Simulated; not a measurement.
**AlN (rocksalt type): testing the settings of Wannier runs**

Aim: run 2 Wannier inputs for AlN (rocksalt type) as typed, and read from each log whether it ends well.

Program: an electronic-structure code. Level of theory: plane waves, PAW; the settings change from run to run, as each input shows. These are calculated values, not measurements.

4 further runs of the same task are left out: 4 that didn't finish. Runs told in other sessions of the task aren't counted.

## 1. The structure to begin with

It takes space group Fm-3m (No. 225, cubic). Conventional cell: a = 4.038 Å, b = 4.038 Å, c = 4.038 Å, α = 90.00°, β = 90.00°, γ = 90.00°. Al (site symmetry m-3m) is surrounded by 6 N at 2.02 Å. N (site symmetry m-3m) is surrounded by 6 Al at 2.02 Å.

Coordinates:

```cif
data_structure
_symmetry_space_group_name_H-M 'Fm-3m'
_symmetry_Int_Tables_number 225
_cell_length_a 4.0377
_cell_length_b 4.0377
_cell_length_c 4.0377
_cell_angle_alpha 90.000
_cell_angle_beta 90.000
_cell_angle_gamma 90.000
_cell_volume 65.83
loop_
_atom_site_label
_atom_site_type_symbol
_atom_site_symmetry_multiplicity
_atom_site_Wyckoff_symbol
_atom_site_fract_x
_atom_site_fract_y
_atom_site_fract_z
_atom_site_occupancy
Al1 Al 4 a 0.00000 0.00000 0.00000 1
N1 N 4 b 0.50000 0.00000 0.00000 1
```

Cell and atoms come from an earlier r2SCAN relaxation.

## 2. Try 1

Input file input.yaml:

```yaml
crystal:
  lattice:
    - [0.0, 2.0188684454, 2.0188684454]
    - [2.0188684454, 0.0, 2.0188684454]
    - [2.0188684454, 2.0188684454, 0.0]
  atoms:
    - { symbol: Al, position: [0.0, 0.0, 0.0] }
    - { symbol: "N", position: [0.5, 0.5, 0.5] }
kpoints:
  mp_grid: { grid: [8, 8, 8] }
  band_path:
    path:
      - [[0.0, 0.0, 0.0], [0.5, 4.588618956548e-34, 0.5], [0.625, 0.25, 0.625]]
      - [[0.375, 0.375, 0.75], [0.0, 0.0, 0.0], [0.5, 0.5, 0.5], [0.5, 0.25, 0.75], [0.5, 4.588618956548e-34, 0.5]]
    npoints: 10
hamiltonian:
  xc: r2scan
scf:
  occupations: { method: fixed }
  n_extra_bands: 6
output:
  forces: false
  stress: false
  eigenvalues: true
  wannier:
    kmesh: [8, 8, 8]
    projections: [{ species: Al, l: s, shell: 3 }, { species: "N", l: p, shell: 2 }]
    minimise: true
    write_hr: true
    conv_tol: 1.0e-08
    max_iter: 3000
    disentanglement: { window: [1.1, 28.62], frozen_window: [4.1, 17.42] }
  write_density: true
  write_potential: true
  elf: true
  volumetric_format: npy
```

Started as:

```console
dft run input.yaml --threads 4 --pin off --max-ram 3686MiB --backend cpu --events-out ev --progress --plain --runs-dir out
```

Output:

```text
Warning: RAYON_NUM_THREADS=4 ignored (pool sized by the plan → 4); use --threads N
scf.n_extra_bands = 6 over 4 filled bands (N_el = 8.0): the run solves 10 bands
Engine: dft, aarch64-unknown-linux-gnu
Pseudopotentials: kind: paw
Pseudopotential: Al, paw, valence charge 3, recommended cutoff 500 eV (meta_gga), Al.paw
Pseudopotential: N, paw, valence charge 5, recommended cutoff 500 eV (meta_gga), N.paw
Functional definition: r2SCAN
  parameter k0 = 0.174
  parameter k1 = 0.065
  parameter a1 = 4.9479
  exchange = r2scan_x(k0 = k0, k1 = k1, a1 = a1)
  correlation = r2scan_c
Crystal: 2 atoms, lattice volume = 16.457 Å³
Basis set: ecut = 500 eV, 411 PW (Γ), exchange–correlation on 96×96×96 points (64 copies of the dense FFT grid, shifted against one another)
Bands: 10, of which v1, the nominal top of the filled ones, is band 4 counted from 1 (3 counted from 0)
Symmetry: 48 space group operations
Space group: Fm-3m (ITA 225), of the structure as read, at distance tolerance 2.5e-5 Å
k-points: 29 of 512
Non-local potential: Al, projectors of the file, l = 0: 2, l = 1: 2, l = 2: 1
Non-local potential: N, projectors of the file, l = 0: 2, l = 1: 2, l = 2: 1
PAW form: soft (Blöchl's): semilocal exchange-correlation on the pseudo side does not see the compensation charge
PAW frozen core: Al, regenerated for the run's functional (the file was generated under x = pbe(κ = 0.804, μ = 0.2195149727645171), c = pbe(β = 0.06672455060314922))
PAW frozen core: N, regenerated for the run's functional (the file was generated under x = pbe(κ = 0.804, μ = 0.2195149727645171), c = pbe(β = 0.06672455060314922))
PAW one-centre angular grid: Al, 302 points (default); XC on 160 Gauss nodes
PAW one-centre angular grid: N, 302 points (default); XC on 160 Gauss nodes
Initial density: superposition of atomic densities (neutral atoms: chi_scale 0, normalization atom), corrected by the library's trained network
Initial wavefunctions: pseudopotential atomic-orbital guess
Functional: x = r2scan, c = r2scan; τ floored in thin density (d = 2e-4 eV/Å³)
SCF iter   1: F=—  HF=-928.014409 eV  |F-HF|=—  |Δ(HF+E_count)|=         —  Δρ=7.50e-3  dr2=9.37e-3  dr2_τ=1.68e-1  ethr=1.77e-3  ⟨swp⟩=4.1  Hψ=1563  notcnv=0  defer=103
preconditioner: auto → none  [insulator: Δε(μ)=5.490 eV  Ē_g=20.894 eV  n_scr=0 (ndim 8)  ℏωp=25.9 eV  f_vac=0.000  ε∞_Penn≈2.5]
SCF iter   2: F=—  HF=-928.147773 eV  |F-HF|=—  |Δ(HF+E_count)|=   1.33e-1  Δρ=5.46e-3  dr2=2.98e-3  dr2_τ=9.94e-5  ethr=1.17e-4  ⟨swp⟩=2.7  Hψ=726  notcnv=0  defer=111
SCF iter   3: F=—  HF=-928.148313 eV  |F-HF|=—  |Δ(HF+E_count)|=   5.40e-4  Δρ=1.05e-3  dr2=1.89e-4  dr2_τ=8.73e-6  ethr=3.73e-5  ⟨swp⟩=2.6  Hψ=426  notcnv=0  defer=111
SCF iter   4: F=—  HF=-928.148337 eV  |F-HF|=—  |Δ(HF+E_count)|=   2.40e-5  Δρ=3.34e-4  dr2=2.03e-5  dr2_τ=2.38e-6  ethr=2.36e-6  ⟨swp⟩=2.1  Hψ=427  notcnv=0  defer=111
SCF iter   5: F=—  HF=-928.148337 eV  |F-HF|=—  |Δ(HF+E_count)|=   4.84e-7  Δρ=6.89e-5  dr2=8.37e-7  dr2_τ=2.20e-8  ethr=2.54e-7  ⟨swp⟩=2.3  Hψ=349  notcnv=0  defer=55
SCF iter   6: F=-928.148337 eV  HF=-928.148337 eV  |F-HF|=1.17e-8  |Δ(HF+E_count)|=   2.22e-8  Δρ=1.41e-5  dr2=3.42e-8  dr2_τ=4.54e-10  ethr=1.25e-9  ⟨swp⟩=7.1  Hψ=1451  notcnv=0
SCF 1 converged in 6 iterations: F = -928.148337 eV  dr2 = 3.42e-8
NSCF: frozen V_eff on 62 k-points
NSCF: frozen V_eff on 32 k-points
the Wannier pass solved 32 of the 512 points of its mesh, and has the states at the others by symmetry: states obtained by the crystal's operations at points that were solved too leave a residual of 2.19e-13 eV (read by the count's bands and the next), within 5.56e-6 eV
NSCF: frozen V_eff on 32 k-points
the Wannier pass solved 32 of the 512 points of its mesh, and has the states at the others by symmetry: states obtained by the crystal's operations at points that were solved too leave a residual of 3.54e-13 eV (read by the count's bands and the next), within 5.56e-6 eV
SCF converged after 6 iterations
Free energy (F): -928.148337 eV
Harris-Foulkes:  -928.148337 eV  (|F-HF|=1.17e-8)
Internal energy: -928.148337 eV  (E = F + TS)
E sigma→0 (E₀):  -928.148337 eV
Fermi energy:    11.096483 eV
--- Per-component energies (eV) ---
  E_band       = 35.444128
  E_kinetic    = 164.349472
  E_local      = -169.601692  (includes V_loc(G=0)·N_el)
  E_nonlocal   = 53.057547
  E_hartree    = 62.834210
  E_xc         = -100.279288
  E_vxc        = -121.240973  (∫ρ·V_xc dr)
  E_paw        = -602.160491  (= ΣΔE_a)
  E_vpaw       = -23.245004  (= ΣTr[D̂ρ^β])
  E_aug_tail   = 0.000018  (compensation charges beyond the density's cutoff)
  E_vtau       = 6.458885  (kinetic-family band-sum trace: ∫τ·v_τ [+ j·A + Jᵃ·Aᵃ] dr)
  E_ewald      = -336.258441
  E_core_change = -0.089673  (= ΣΔE_core)
  E_smearing   = -0.000000  (= −TS)
  E_closure    = 0.000000  (closes the sum)
  Σ components = -928.148337   (vs F -928.148337, Δ=0.00e0)
--- Band table (eV; the first three rows and the last of 29) ---
  k-point 0: bands = ["-7.3321", "11.0965", "11.0965", "11.0965", "17.6264", "24.0308", "24.0308", "24.0308", "29.6620", "29.6620"]
  k-point 1: bands = ["-7.0072", "9.5733", "10.8986", "10.8986", "18.5002", "22.9758", "24.4923", "24.4923", "28.0029", "28.0029"]
  k-point 2: bands = ["-6.0877", "6.6502", "10.4679", "10.4679", "18.8197", "23.2935", "24.3558", "24.3558", "28.3081", "28.3081"]
  k-point 28: bands = ["-2.9623", "5.2594", "5.2594", "7.1431", "20.1873", "22.7946", "22.7946", "24.4568", "31.8279", "31.8279"]
Error: a combination of the trial orbitals is all but absent from the optimal subspace at ik = 36: its weight there is 8.9e-16 of the largest combination's or less, which the computation cannot tell from zero, so that the projections give no starting gauge (the trial orbitals are those of output.wannier.projections, and ik = 36 is k-point 37 of the .win and .amn files); move output.wannier.disentanglement.frozen_window, whose bands are always kept in the subspace
```

Wall time 1.8 s (4 threads of Arm Neoverse V1, shared host); peak memory 0.33 GiB.

**Diagnosis.** It ended in an error. Some combination of the trial orbitals has almost no weight, at one k point, in the states chosen from the window. Fix: choose trial orbitals that match the bands, or move the windows as the message advises.

## 3. Try 2

Changes to input.yaml since step 2:

```diff
@@ -16,3 +16,3 @@
 hamiltonian:
-  xc: r2scan
+  xc: pbe
 scf:
@@ -26,3 +26,3 @@
     kmesh: [8, 8, 8]
-    projections: [{ species: Al, l: s, shell: 3 }, { species: "N", l: p, shell: 2 }]
+    projections: []
     minimise: true
@@ -30,7 +30,3 @@
     conv_tol: 1.0e-08
-    max_iter: 3000
-    disentanglement: { window: [1.1, 28.62], frozen_window: [4.1, 17.42] }
-  write_density: true
-  write_potential: true
-  elf: true
-  volumetric_format: npy
+    max_iter: 1000
+    disentanglement: { window: [1.29, 27.96], frozen_window: [4.29, 16.76] }
```

Started as:

```console
dft run input.yaml --threads 4 --pin off --max-ram 3686MiB --backend cpu --events-out ev --progress --plain --runs-dir out
```

Output:

```text
Error: invalid value for `output.wannier.projections`: must list at least one trial orbital
```

Run time: 0.05 s. Hardware: 4 threads of Arm Neoverse V1, shared host; peak memory 0.069 GiB.

What is wrong: Refused before any calculation. No trial orbital is listed. Fix: list the trial orbitals.

## 4. Summary

| try | settings | ended | fault | time |
| --- | --- | --- | --- | --- |
| 1 | r2SCAN, 4 functions, 8×8×8, window 1.1 to 28.62 eV, frozen 4.1 to 17.42 eV | stopped by an error | some combination of the trial orbitals has almost no weight, at one k point, in the states chosen from the window | 1.8 s |
| 2 | PBE, 0 functions, 8×8×8, window 1.29 to 27.96 eV, frozen 4.29 to 16.76 eV | refused | no trial orbital is listed | 0.05 s |

**Reading.** 1 stopped by an error, 1 refused. No run passed without a fault or warning, so no result is quoted.
